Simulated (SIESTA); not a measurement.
BIr: equation of state with PBE

Crystal: BIr.

```xyz
2
Lattice="2.7359 0.0000 0.0000 0.0000 2.7359 0.0000 0.0000 0.0000 2.7359" Properties=species:S:1:pos:R:3 pbc="T T T"
B     1.3680    1.3680    1.3680
Ir    0.0000    0.0000    0.0000
```

The cell was built by a generator and needn't be a form met in nature.

| Property | Result |
| --- | --- |
| Program | SIESTA 5.4.2 |
| Task | equation of state |
| Functional | PBE |
| Potentials or basis | PseudoDojo 0.4 standard (PBE files) |
| Basis | DZP (energy shift 0.003 Ry; two zetas on semicore shells) |
| Grid cutoff | 800 Ry |
| Energy shift | 0.003 Ry |
| k mesh | 10 × 10 × 10 |
| Occupations | fermi-dirac, width 0.05 eV |
| Spin | no spin polarisation |

| Quantity | Value |
| --- | --- |
| Equilibrium volume | 10.35 Å³/atom |
| Bulk modulus | 339 GPa |
| Pressure derivative of the bulk modulus | 4.4 |

Energy against volume, from the lowest point:
```tsv
volume (Å³/atom)	energy (meV/atom)
9.625	59.88
9.830	29.14
10.035	9.81
10.240	0.32
10.444	0.00
10.649	8.07
10.854	23.14
```

All runs of the series together: 14 min on 1 thread of AMD EPYC 7R43 64-Core Processor (Zen 3) (shared host).

Caveat: short orbitals over semicore shells can move pressures by several GPa; the valence orbitals were made in a potential fitted to the semicore shell under them, which widens gaps by tenths of an eV or more; the basis of atomic orbitals isn't converged, which shifts pressures, moduli and gaps. Spin-orbit coupling is left out, which matters for the levels of Ir.
